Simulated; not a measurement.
This script drives the program's Python interface.

The script reads `c2h7nsi2.xyz`:
```text
12

N    -0.88680    3.16920    0.23810
C    -0.77390    1.76680    0.30710
C    -0.66220    0.58350    0.35760
Si   -0.30700   -1.25540    0.44510
Si    1.45360   -1.87430   -0.83340
H    -0.84670    3.70530    1.12100
H    -1.78920    3.50640   -0.19070
H    -1.55990   -1.94390   -0.06100
H    -0.18320   -1.67420    1.90490
H     2.69480   -1.21630   -0.28730
H     1.25910   -1.48940   -2.22330
H     1.67840   -3.33290   -0.74430
```

The script, `bde_c2h7nsi2.py`:
```python
# -*- coding: utf-8 -*-
import dft


def energy_of(molecule, charge=0, unpaired=0):
    calc = (
        molecule.calculation()
        .basis(gaussian="6-31G")
        .functional("r2SCAN")
    )
    if charge:
        calc = calc.charge(charge)
    if unpaired:
        calc = calc.spin("collinear", total=unpaired)
    report = calc.run(threads=1).report
    if report["published_state_doubts"]:
        print("  doubts:", report["published_state_doubts"])
    return report["free_energy_ev"]

def without(molecule, index):
    rest = dft.Crystal.molecule()
    for i, site in enumerate(molecule.cartesian_sites):
        if i != index:
            rest = rest.atom(site.symbol, site.position_ang)
    return rest

c2h7nsi2 = dft.Crystal.molecule_from_extxyz("c2h7nsi2.xyz")

whole = energy_of(c2h7nsi2, 0)
hydrogen = energy_of(dft.Crystal.molecule().atom("H", (0, 0, 0)), 0, 1)
print(f"E(molecule) = {whole:.5f} eV, E(H) = {hydrogen:.5f} eV")
for index in [6, 8, 11]:
    radical = energy_of(without(c2h7nsi2, index), 0, 1)
    print(f"H{index}: homolysis {23.060548 * (radical + hydrogen - whole):.1f} kcal/mol")
    anion = energy_of(without(c2h7nsi2, index), -1)
    print(f"H{index}: loss of a proton {23.060548 * (anion - whole):.1f} kcal/mol")
```

It is started by `python bde_c2h7nsi2.py`. How long does it take on 1 thread of Arm Neoverse V2, on a shared host, and how much memory does it need?

It took about 42 s, with a peak of 0.26 GiB, for 8 runs of the engine.

Running `python bde_c2h7nsi2.py` prints:
```text
E(molecule) = -19423.64896 eV, E(H) = -13.55744 eV
H6: homolysis 93.5 kcal/mol
H6: loss of a proton 374.6 kcal/mol
H8: homolysis 83.6 kcal/mol
H8: loss of a proton 374.7 kcal/mol
H11: homolysis 85.8 kcal/mol
H11: loss of a proton 376.5 kcal/mol
```

Caveats:
- These settings explore the input space; basis and method may be short of convergence.
- The geometry is a force-field or estimated start, not a minimum of this method, and the basis set is short of its limit. All parts are taken at fixed geometry, without zero-point energy.
- Anions want diffuse functions, which this basis lacks.
